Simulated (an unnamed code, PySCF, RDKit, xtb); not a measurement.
# ZrICl3: ranking a sample of isomers, part 2 of 2

Which of a sample of isomers of ZrICl3 is the most stable in the gas at 298.15 K, and what are its properties? The sample is small against all isomers, and the most stable one of this formula need not be in it. One structure proposed beforehand is put among the starts (marked given), to see whether the search confirms or beats it.

xtb, the unnamed code and PySCF; isolated molecules. Earlier steps stand in the parts before.

### Step 13. Density, orbitals and dipole (PBE0/def2-TZVPD)

Contents of input.yaml:

```yaml
crystal:
  periodic: [false, false, false]
  atoms:
    - {symbol: Cl, position_ang: [-0.576794, -0.171467, 2.267097]}
    - {symbol: Cl, position_ang: [1.858632, -1.316321, -0.405586]}
    - {symbol: Cl, position_ang: [-1.861223, -1.227603, -1.141726]}
    - {symbol: I, position_ang: [0.105866, 2.343719, -0.879375]}
    - {symbol: Zr, position_ang: [-0.126883, -0.185450, -0.008089]}
basis:
  gaussian:
    orbitals: def2-TZVPD
hamiltonian:
  xc: pbe0
output: {forces: true, orbitals: {seedname: orbitals}}
```

The run is started by

```
$ dft run input.yaml --threads 2 --pin off --max-ram 5220MiB --events-out events.jsonl --progress --plain --runs-dir runs
```

The program printed (excerpt; [...] marks lines left out):

```text
Warning: RAYON_NUM_THREADS=2 ignored (pool sized by the plan → 2); use --threads N
Functional definition: PBE0
  name "PBE0"
[...]
1782 factors; their error is unknown
[...]
mean field -46947.06346846 eV, -1725.2727606035 hartree, gradient 1.7e-5 eV, S^2 0.000000; 0 other end points of the search recorded, 0 dependent functions left out
[...]
reference -46947.06352646 eV, -1725.2727627349 hartree; 44, 44 occupied and 193, 193 virtual orbitals, 1782 factors
Total energy: -46947.06352646 eV, -1725.2727627349 hartree
Atom 0 at    -0.576794    -0.171467     2.267097 Å, force     0.011667    -0.008228    -0.059949 eV/Å
Atom 1 at     1.858632    -1.316321    -0.405586 Å, force    -0.055444     0.023151     0.013566 eV/Å
Atom 2 at    -1.861223    -1.227603    -1.141726 Å, force     0.047104     0.020705     0.033860 eV/Å
Atom 3 at     0.105866     2.343719    -0.879375 Å, force     0.001971     0.021483    -0.007372 eV/Å
Atom 4 at    -0.126883    -0.185450    -0.008089 Å, force    -0.005299    -0.057111     0.019895 eV/Å
Dipole moment:     0.007107     0.077147    -0.026615 e Å
```

It took 8.4 s on 2 threads of Intel Xeon 6975P-C (Granite Rapids), shared host; peak memory 1 GiB.

### Step 14. Electronic excitations (TD-CAM-B3LYP/def2-SVPD)

An in-house driver calls PySCF's response routines at TD-CAM-B3LYP/def2-SVPD; it has no typed input.

The program printed:

```text
coarse grid: 35184 points
cycle   1  E = -1722.1065673105  dE = -3.468e+01  |g| = 3.820e+00  |ddm| = 1.072e+01
cycle   2  E = -1714.9266254022  dE =  7.180e+00  |g| = 4.104e+00  |ddm| = 2.831e+01
cycle   3  E = -1723.9455806511  dE = -9.019e+00  |g| = 1.967e+00  |ddm| = 2.717e+01
cycle   4  E = -1725.1275075568  dE = -1.182e+00  |g| = 5.270e-01  |ddm| = 2.064e+00
cycle   5  E = -1725.1683679496  dE = -4.086e-02  |g| = 5.084e-01  |ddm| = 1.668e+00
cycle   6  E = -1725.2407803683  dE = -7.241e-02  |g| = 1.318e-01  |ddm| = 7.552e-01
cycle   7  E = -1725.2461479202  dE = -5.368e-03  |g| = 2.071e-02  |ddm| = 1.876e-01
cycle   8  E = -1725.2463404686  dE = -1.925e-04  |g| = 5.256e-03  |ddm| = 4.261e-02
cycle   9  E = -1725.2463622675  dE = -2.180e-05  |g| = 1.804e-03  |ddm| = 1.567e-02
cycle  10  E = -1725.2463640401  dE = -1.773e-06  |g| = 7.312e-04  |ddm| = 4.002e-03
final grid: 63688 points
cycle  11  E = -1725.2462112350  dE = -2.767e-07  |g| = 5.072e-04  |ddm| = 2.180e-03
cycle  12  E = -1725.2462112844  dE = -4.934e-08  |g| = 3.784e-04  |ddm| = 1.049e-03
cycle  13  E = -1725.2462113226  dE = -3.821e-08  |g| = 6.865e-05  |ddm| = 4.425e-04
cycle  14  E = -1725.2462113243  dE = -1.712e-09  |g| = 4.439e-05  |ddm| = 1.382e-04
cycle  15  E = -1725.2462113254  dE = -1.091e-09  |g| = 1.210e-05  |ddm| = 8.693e-05
cycle  16  E = -1725.2462113255  dE = -5.775e-11  |g| = 1.444e-06  |ddm| = 2.289e-05
converged SCF energy = -1725.2462113255

Static polarisability (au): isotropic 117.980, principal 109.711 109.713 134.515

Singlet excitations
state   eV       nm        f      main configurations
  1   4.4152    280.8   0.00000   H->L 0.40, H-1->L+1 0.40, H-1->L 0.09
  2   4.5157    274.6   0.00314   H-1->L+1 0.31, H->L 0.31, H->L+1 0.18
  3   4.5158    274.6   0.00314   H-1->L 0.31, H->L+1 0.31, H-1->L+1 0.18
  4   4.9789    249.0   0.09526   H->L+1 0.35, H-1->L 0.35
  5   5.2154    237.7   0.00231   H->L+2 0.98
  6   5.2155    237.7   0.00231   H-1->L+2 0.98
  7   5.4244    228.6   0.00022   H-2->L 0.76, H->L+3 0.09, H-1->L+4 0.09
  8   5.4246    228.6   0.00022   H-2->L+1 0.76, H->L+4 0.09, H-1->L+3 0.09

Triplet excitations (Tamm-Dancoff, eV): 4.1552 4.2755 4.2756
```

The roots found:

```tsv
excited state	energy (eV)	strength
1	4.415	0.0000
2	4.516	0.0031
3	4.516	0.0031
4	4.979	0.0953
5	5.215	0.0023
6	5.215	0.0023
7	5.424	0.0002
8	5.425	0.0002
```

### Step 15. The cation at the same geometry (PBE0/def2-TZVPD)

Changes to input.yaml since step 13:

```diff
@@ -11,4 +11,7 @@
     orbitals: def2-TZVPD
+total_charge: 1
+magnetization:
+  spin_polarized: true
+  initial_magnetization: 1
 hamiltonian:
   xc: pbe0
-output: {forces: true, orbitals: {seedname: orbitals}}
```

The run is started by

```
$ dft run input.yaml --threads 2 --pin off --max-ram 5220MiB --events-out events.jsonl --progress --plain --runs-dir runs
```

The program printed (excerpt; [...] marks lines left out):

```text
Warning: RAYON_NUM_THREADS=2 ignored (pool sized by the plan → 2); use --threads N
[... 2 set-up lines as earlier in the session ...]
[...]
1782 factors; their error is unknown
[...]
mean field -46936.75141495 eV, -1724.8937996265 hartree, gradient 4.7e-6 eV, S^2 0.756257; 11 other end points of the search recorded, 0 dependent functions left out
reference -46936.75147250 eV, -1724.8938017415 hartree; 44, 43 occupied and 193, 194 virtual orbitals, 1782 factors
Total energy: -46936.75147250 eV, -1724.8938017415 hartree
```

It took 3.5 min on 2 threads of Intel Xeon 6975P-C (Granite Rapids), shared host; peak memory 1.8 GiB.

Difference from the parent: 10.31 eV.

### Step 16. The anion at the same geometry (PBE0/def2-TZVPD)

Changes to input.yaml since step 15:

```diff
@@ -9,9 +9,6 @@
 basis:
-  gaussian:
-    orbitals: def2-TZVPD
-total_charge: 1
-magnetization:
-  spin_polarized: true
-  initial_magnetization: 1
-hamiltonian:
-  xc: pbe0
+  gaussian: {orbitals: def2-TZVPD}
+total_charge: -1
+magnetization: {spin_polarized: true, initial_magnetization: 1}
+hamiltonian: {xc: pbe0}
+scf: {lower_state_search: "off"}
```

The run is started by

```
$ dft run input.yaml --threads 2 --pin off --max-ram 5220MiB --events-out events.jsonl --progress --plain --runs-dir runs
```

The program printed (excerpt; [...] marks lines left out):

```text
Warning: RAYON_NUM_THREADS=2 ignored (pool sized by the plan → 2); use --threads N
[... 2 set-up lines as earlier in the session ...]
[...]
1782 factors; their error is unknown
[...]
mean field -46948.40648819 eV, -1725.3221156682 hartree, gradient 4.1e-6 eV, S^2 0.752873; 0 other end points of the search recorded, 0 dependent functions left out
reference -46948.40654268 eV, -1725.3221176707 hartree; 45, 44 occupied and 192, 193 virtual orbitals, 1782 factors
Total energy: -46948.40654268 eV, -1725.3221176707 hartree
Checks for a lower state left out: stability, starts, cluster_reference, orbital_swaps, neighbouring_geometries, increment
```

Run time: 10 s. Hardware: 2 threads of Intel Xeon 6975P-C (Granite Rapids), shared host; peak memory 1.1 GiB.

Parent less the species with the added electron: 1.34 eV.

### Step 17. The triplet at the same geometry (PBE0/def2-TZVPD)

Contents of input.yaml:

```yaml
crystal:
  periodic: [false, false, false]
  atoms:
    - symbol: Cl
      position_ang: [-0.576794, -0.171467, 2.267097]
    - symbol: Cl
      position_ang: [1.858632, -1.316321, -0.405586]
    - symbol: Cl
      position_ang: [-1.861223, -1.227603, -1.141726]
    - symbol: I
      position_ang: [0.105866, 2.343719, -0.879375]
    - symbol: Zr
      position_ang: [-0.126883, -0.185450, -0.008089]
basis:
  gaussian:
    orbitals: def2-TZVPD
hamiltonian:
  xc: {name: PBE0}
magnetization:
  spin_polarized: true
  initial_magnetization: 2
```

The run is started by

```
$ dft run input.yaml --threads 2 --pin off --max-ram 5220MiB --events-out events.jsonl --progress --plain --runs-dir runs
```

The program printed (excerpt; [...] marks lines left out):

```text
Warning: RAYON_NUM_THREADS=2 ignored (pool sized by the plan → 2); use --threads N
[... 2 set-up lines as earlier in the session ...]
[...]
1782 factors; their error is unknown
[...]
mean field -46942.87521576 eV, -1725.1188451556 hartree, gradient 1.7e-6 eV, S^2 2.005992; 10 other end points of the search recorded, 0 dependent functions left out
reference -46942.87527886 eV, -1725.1188474743 hartree; 45, 43 occupied and 192, 194 virtual orbitals, 1782 factors
Total energy: -46942.87527886 eV, -1725.1188474743 hartree
```

Wall time 3.7 min (2 threads of Intel Xeon 6975P-C (Granite Rapids), shared host); peak memory 1.9 GiB.

It lies 4.19 eV above the singlet.

### Step 18. Results

This closing draws on all 2 parts.

| quantity | value |
| --- | --- |
| lowest structure found | [Cl][Zr]([Cl])([Cl])[I], singlet |
| next finalist | [Cl][Zr]([Cl])([Cl])[I] ‡, triplet, 75.3 kcal/mol higher in G |
| share at equilibrium, among the finalists | 100.0 % |
| funnel | 8 starts, 3 minima at GFN2-xTB, 3 screening runs, 3 relaxed, 2 ranked |
| dipole moment (PBE0/def2-TZVPD) | 0.39 D |
| HOMO energy (PBE0/def2-TZVPD) | -8.42 eV |
| LUMO energy (PBE0/def2-TZVPD) | -2.85 eV |
| HOMO–LUMO gap (PBE0/def2-TZVPD) | 5.58 eV |
| lowest excitation (TD-CAM-B3LYP/def2-SVPD) | 4.42 eV (f = 0.000) |
| lowest triplet excitation, same level, Tamm-Dancoff | 4.16 eV |
| vertical ionisation energy | 10.31 eV |
| vertical electron affinity | 1.34 eV |
| vertical triplet less singlet | +4.19 eV |

What this shows: `[Cl][Zr]([Cl])([Cl])[I]` comes out lowest. Among the finalists first place is clear (75.3 kcal/mol); structures outside the list aren't covered. Spin-orbit coupling, which matters for elements this heavy, is left out. The structure proposed beforehand is the winner. The search is not exhaustive (a finite list of starts, one conformer a finalist), so a lower isomer can't be ruled out. Only 1 drawn pattern was tried, so whole families of isomers are missing, and the result ranks this sample alone.

‡ marks the bonded skeleton alone, with all bonds drawn single: no Lewis structure was assigned that passes a check against the bond lengths.
